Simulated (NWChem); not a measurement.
# the pair GaHClF···CH2BN, step by step

We compute the energy (singlet CH3BClFGaN, B3LYP-D3(0)/cc-pVDZ), then the energy (singlet GaHClF, B3LYP-D3(0)/cc-pVDZ), then a single-point energy (singlet CH2BN, B3LYP-D3(0)/cc-pVDZ), then a single-point energy (singlet GaHClF, B3LYP-D3(0)/cc-pVDZ), then the energy (singlet CH2BN, B3LYP-D3(0)/cc-pVDZ) of CH3BClFGaN and its partners. 

The results are computed with NWChem 7.3.0.

## 1. Starting point

CH3BClFGaN: 9 atoms, total charge 0, spin state singlet. The two molecules were placed rigidly side by side, at 1 times their contact distance; the pair isn't optimised.

Bond lengths: F1–Ga2 1.744 Å, Ga2–Cl3 2.122 Å, B5–C6 1.522 Å, C6–N7 1.154 Å, Ga2–H4 1.541 Å, B5–H8 1.189 Å, B5–H9 1.189 Å. Angles: F1–Ga2–Cl3 113.4°, B5–C6–N7 180.0°, F1–Ga2–H4 120.8°, Cl3–Ga2–H4 125.8°, C6–B5–H8 118.9°, C6–B5–H9 118.9°, H8–B5–H9 122.2°.

## 2. The energy at B3LYP-D3(0)/cc-pVDZ (run 1)

geom.nw

```
start geom
title "CH3BClFGaN"
memory total 2200 mb
charge 0

geometry units angstrom noautosym nocenter noautoz
F    -1.700700    0.055480    0.271400
Ga    0.010300    0.148680   -0.053900
Cl    1.052300   -1.643820    0.396800
H     0.638100    1.439680   -0.614300
B    -3.660490   -3.144100    2.756510
C    -4.070540   -1.969350    1.880640
N    -4.381450   -1.078350    1.216530
H    -4.126630   -4.215040    2.535870
H    -2.884890   -2.959970    3.638070
end

basis spherical bse
* library cc-pVDZ
end

dft
xc b3lyp
disp vdw 3
grid fine
convergence energy 1e-08
maxiter 100
mulliken
print low
end

task dft energy
```

Launch:

```
$ nwchem geom.nw > geom.out
```

The program printed:

```text
[...]
 d= 0,ls=0.0,diis     1  -2604.3471323952 -3.03D+03  1.59D-02  1.14D+00    10.7
[...]
 d= 0,ls=0.0,diis    11  -2604.5056762662 -1.89D-09  3.65D-07  6.33D-09    79.4
         Total DFT energy =    -2604.505676266236
      One electron energy =    -4469.261162474613
           Coulomb energy =     1569.102683715368
    Exchange-Corr. energy =     -131.313941146929
 Nuclear repulsion energy =      426.970131608744
    Dispersion correction =       -0.003387968805
[...]
      Total Density - Mulliken Population Analysis
     ---------------------------------------------
    Atom       Charge   Shell Charges
 -----------   ------   -------------------------------------------------------
    1 F    9     9.35   2.01  0.89  1.03  3.31  2.10  0.00
    2 Ga  31    30.37   2.00  2.00  2.01  0.84  0.17  6.00  6.00  0.89  0.24  9.90  0.33
    3 Cl  17    17.22   2.00  2.03  0.97  0.92  6.00  3.07  2.21  0.02
    4 H    1     1.05   0.69  0.36  0.01
    5 B    5     4.89   2.02  0.62  0.34  1.50  0.36  0.06
    6 C    6     6.00   2.01  0.70  0.44  2.02  0.77  0.05
    7 N    7     7.09   2.01  0.84  0.78  2.20  1.21  0.04
    8 H    1     1.01   0.75  0.25  0.01
    9 H    1     1.01   0.75  0.25  0.01
[...]
```

Wall time 80 s (1 thread of Intel Xeon 6975P-C (Granite Rapids), shared host); peak memory 0.13 GiB.

## 3. GaHClF: the energy at B3LYP-D3(0)/cc-pVDZ (run 2)

clfgah.nw

```
start clfgah
title "ClFGaH"
memory stack 880 mb heap 220 mb global 1100 mb

geometry units angstroms noautosym nocenter noautoz
F     -1.700700     0.055480     0.271400
Ga     0.010300     0.148680    -0.053900
Cl     1.052300    -1.643820     0.396800
H      0.638100     1.439680    -0.614300
end

basis spherical bse
* library cc-pVDZ
end

dft
xc b3lyp
disp vdw 3
grid fine
convergence energy 1e-08
maxiter 100
mulliken
print low
end

task dft energy
```

Launch:

```
$ nwchem clfgah.nw > clfgah.out
```

The program printed:

```text
[...]
 d= 0,ls=0.0,diis     1  -2485.5363621343 -2.74D+03  2.22D-02  6.79D-01     6.7
[...]
 d= 0,ls=0.0,diis     8  -2485.6241422136 -6.18D-10  3.04D-06  1.19D-07    32.6
         Total DFT energy =    -2485.624142213585
      One electron energy =    -3969.338716208180
           Coulomb energy =     1341.822933697144
    Exchange-Corr. energy =     -114.259926325109
 Nuclear repulsion energy =      256.152640065198
    Dispersion correction =       -0.001073442639
[...]
      Total Density - Mulliken Population Analysis
     ---------------------------------------------
    Atom       Charge   Shell Charges
 -----------   ------   -------------------------------------------------------
    1 F    9     9.36   2.01  0.89  1.03  3.32  2.11  0.00
    2 Ga  31    30.37   2.00  2.00  2.01  0.84  0.16  6.00  6.00  0.89  0.23  9.90  0.32
    3 Cl  17    17.21   2.00  2.03  0.97  0.92  6.00  3.07  2.20  0.02
    4 H    1     1.06   0.69  0.36  0.01
[...]
```

It took 33 s on 1 thread of Intel Xeon 6975P-C (Granite Rapids), shared host; peak memory 0.12 GiB.

## 4. CH2BN: a single-point energy at B3LYP-D3(0)/cc-pVDZ (run 3)

geom.nw

```
START geom
TITLE "CH2BN energy"
memory stack 880 mb heap 220 mb global 1100 mb
GEOMETRY units bohr noautosym nocenter noautoz
   B  -6.91732358 -5.94148791  5.20904896
   C  -7.69220578 -3.72153214  3.55389454
   N  -8.27974053 -2.03778617  2.29890852
   H  -7.79820052 -7.96527120  4.79209979
   H  -5.45165200 -5.59353264  6.87495592
END
BASIS spherical bse
   * library cc-pVDZ
END
DFT
   xc b3lyp
   disp vdw 3
   grid fine
   convergence energy 1e-08
   iterations 100
   mulliken
   print low
END
TASK dft energy
```

Launch:

```
$ nwchem geom.nw > geom.out
```

The program printed:

```text
[...]
 d= 0,ls=0.0,diis     1   -118.8146117796 -1.65D+02  2.00D-02  4.31D-01     0.6
[...]
 d= 0,ls=0.0,diis    10   -118.8806711433 -5.13D-09  1.65D-07  9.95D-11     3.7
         Total DFT energy =     -118.880671143343
      One electron energy =     -250.409222937335
           Coulomb energy =      102.380846012080
    Exchange-Corr. energy =      -17.058469347470
 Nuclear repulsion energy =       46.207117151819
    Dispersion correction =       -0.000942022437
[...]
      Total Density - Mulliken Population Analysis
     ---------------------------------------------
    Atom       Charge   Shell Charges
 -----------   ------   -------------------------------------------------------
    1 B    5     4.89   2.02  0.62  0.34  1.50  0.35  0.06
    2 C    6     6.00   2.01  0.70  0.44  2.02  0.77  0.05
    3 N    7     7.09   2.01  0.84  0.78  2.20  1.23  0.04
    4 H    1     1.01   0.75  0.24  0.02
    5 H    1     1.01   0.75  0.24  0.02
[...]
```

It took 4.2 s on 1 thread of Intel Xeon 6975P-C (Granite Rapids), shared host; peak memory 0.12 GiB.

## 5. GaHClF among ghost functions: the energy at B3LYP-D3(0)/cc-pVDZ (with ghost functions) (run 4)

calc.nw

```
start calc
memory stack 880 mb heap 220 mb global 1100 mb

geometry units angstrom noautosym nocenter noautoz
   F       -1.700700       0.055480       0.271400
   Ga       0.010300       0.148680      -0.053900
   Cl       1.052300      -1.643820       0.396800
   H        0.638100       1.439680      -0.614300
   bqB     -3.660490    -3.144100     2.756510
   bqC     -4.070540    -1.969350     1.880640
   bqN     -4.381450    -1.078350     1.216530
   bqH     -4.126630    -4.215040     2.535870
   bqH     -2.884890    -2.959970     3.638070
end

basis spherical bse
   F library cc-pVDZ
   Ga library cc-pVDZ
   Cl library cc-pVDZ
   H library cc-pVDZ
   bqB library B cc-pVDZ
   bqC library C cc-pVDZ
   bqN library N cc-pVDZ
   bqH library H cc-pVDZ
end

dft
   xc b3lyp
   disp vdw 3
   grid fine
   convergence energy 1e-08
   maxiter 100
   mulliken
   print low
end

task dft energy
```

Launch:

```
$ nwchem calc.nw > calc.out
```

The program printed:

```text
[...]
 d= 0,ls=0.0,diis     1  -2485.5374794697 -2.74D+03  1.23D-02  6.78D-01    10.4
[...]
 d= 0,ls=0.0,diis     8  -2485.6251945321 -4.93D-10  1.71D-06  1.24D-07    58.1
         Total DFT energy =    -2485.625194532069
      One electron energy =    -3969.295523536314
           Coulomb energy =     1341.776350246419
    Exchange-Corr. energy =     -114.257587864734
 Nuclear repulsion energy =      256.152640065198
    Dispersion correction =       -0.001073442639
[...]
      Total Density - Mulliken Population Analysis
     ---------------------------------------------
    Atom       Charge   Shell Charges
 -----------   ------   -------------------------------------------------------
    1 F    9     9.36   2.01  0.89  1.03  3.32  2.11  0.00
    2 Ga  31    30.37   2.00  2.00  2.01  0.84  0.17  6.00  6.00  0.89  0.23  9.90  0.33
    3 Cl  17    17.21   2.00  2.03  0.97  0.92  6.00  3.07  2.20  0.02
    4 H    1     1.05   0.69  0.36  0.01
    5 X    0     0.00  -0.00  0.00  0.00 -0.00  0.00 -0.00
    6 X    0     0.00   0.00  0.00  0.00 -0.00  0.00 -0.00
    7 X    0    -0.00   0.00  0.00 -0.00 -0.00  0.00  0.00
    8 X    0     0.00  -0.00  0.00 -0.00
    9 X    0    -0.00  -0.00 -0.00 -0.00
[...]
```

Wall time 59 s (1 thread of Intel Xeon 6975P-C (Granite Rapids), shared host); peak memory 0.13 GiB.

## 6. CH2BN among ghost functions: a single-point energy at B3LYP-D3(0)/cc-pVDZ (with ghost functions) (run 5)

calc.nw

```
start calc
memory stack 880 mb heap 220 mb global 1100 mb

geometry noautosym nocenter noautoz
  B    -3.660490   -3.144100    2.756510
  C    -4.070540   -1.969350    1.880640
  N    -4.381450   -1.078350    1.216530
  H    -4.126630   -4.215040    2.535870
  H    -2.884890   -2.959970    3.638070
  bqF     -1.700700     0.055480     0.271400
  bqGa     0.010300     0.148680    -0.053900
  bqCl     1.052300    -1.643820     0.396800
  bqH      0.638100     1.439680    -0.614300
end

basis "ao basis" spherical bse
  B library cc-pVDZ
  C library cc-pVDZ
  N library cc-pVDZ
  H library cc-pVDZ
  bqF library F cc-pVDZ
  bqGa library Ga cc-pVDZ
  bqCl library Cl cc-pVDZ
  bqH library H cc-pVDZ
end

dft
  xc b3lyp
  disp vdw 3
  grid fine
  convergence energy 1e-08
  iterations 100
  mulliken
  print low
end

task dft energy
```

Launch:

```
$ nwchem calc.nw > calc.out
```

The program printed:

```text
[...]
 d= 0,ls=0.0,diis     1   -118.8150387764 -1.65D+02  8.93D-03  4.31D-01     6.1
[...]
 d= 0,ls=0.0,diis    10   -118.8810896253 -5.13D-09  6.88D-08  8.29D-11    56.0
         Total DFT energy =     -118.881089625255
      One electron energy =     -250.398633188551
           Coulomb energy =      102.368608671919
    Exchange-Corr. energy =      -17.057243543055
 Nuclear repulsion energy =       46.207120456615
    Dispersion correction =       -0.000942022183
[...]
      Total Density - Mulliken Population Analysis
     ---------------------------------------------
    Atom       Charge   Shell Charges
 -----------   ------   -------------------------------------------------------
    1 B    5     4.89   2.02  0.62  0.34  1.50  0.35  0.06
    2 C    6     6.00   2.01  0.70  0.44  2.02  0.77  0.05
    3 N    7     7.09   2.01  0.84  0.78  2.20  1.22  0.04
    4 H    1     1.01   0.75  0.24  0.02
    5 H    1     1.01   0.75  0.24  0.02
    6 X    0     0.00  -0.00 -0.00 -0.00 -0.00  0.00  0.00
    7 X    0     0.00  -0.00 -0.00 -0.00 -0.00  0.00 -0.00  0.00 -0.00  0.00 -0.00  0.00
    8 X    0    -0.00  -0.00  0.00  0.00 -0.00  0.00  0.00 -0.00 -0.00
    9 X    0     0.00  -0.00  0.00  0.00
[...]
```

It took 57 s on 1 thread of Intel Xeon 6975P-C (Granite Rapids), shared host; peak memory 0.13 GiB.

## 7. Summary of results

```
                                                                                                                   quantity           value
                                                                                   run 1, B3LYP-D3(0)/cc-pVDZ: total energy  -2604.50568 Eh
                                                                              run 1, B3LYP-D3(0)/cc-pVDZ: dispersion energy    -8.90 kJ/mol
                                                                                                       GaHClF: total energy  -2485.62414 Eh
                                                                                                  GaHClF: dispersion energy    -2.82 kJ/mol
                                                                                                        CH2BN: total energy   -118.88067 Eh
                                                                                                   CH2BN: dispersion energy    -2.47 kJ/mol
                                                                                 GaHClF among ghost functions: total energy  -2485.62519 Eh
                                                                            GaHClF among ghost functions: dispersion energy    -2.82 kJ/mol
                                                                                  CH2BN among ghost functions: total energy   -118.88109 Eh
                                                                             CH2BN among ghost functions: dispersion energy    -2.47 kJ/mol
              interaction energy of the rigid parts GaHClF and CH2BN (parts in their own basis; closest atoms 3.06 Å apart)       -0.023 eV
interaction energy of the rigid parts GaHClF and CH2BN (parts in the whole basis, counterpoise; closest atoms 3.06 Å apart)        0.017 eV
```

In words: The interaction energy of the rigid parts GaHClF and CH2BN (parts in their own basis; closest atoms 3.06 Å apart) is −0.02 eV (−2.3 kJ/mol). Without counterpoise this holds the superposition error of the basis. The interaction energy of the rigid parts GaHClF and CH2BN (parts in the whole basis, counterpoise; closest atoms 3.06 Å apart) is 0.02 eV (0.4 kcal/mol). The basis-set superposition error is 3.9 kJ/mol. It is larger than the uncorrected attraction, which is thus an artefact of the basis. Mulliken charges (run 1, B3LYP-D3(0)/cc-pVDZ) run from -0.35 on F1 to +0.63 on Ga2; they depend strongly on the basis. Mulliken charges (GaHClF) run from -0.36 on F1 to +0.63 on Ga2; they depend strongly on the basis. Mulliken charges (CH2BN) run from -0.09 on N3 to +0.11 on B1; they depend strongly on the basis.
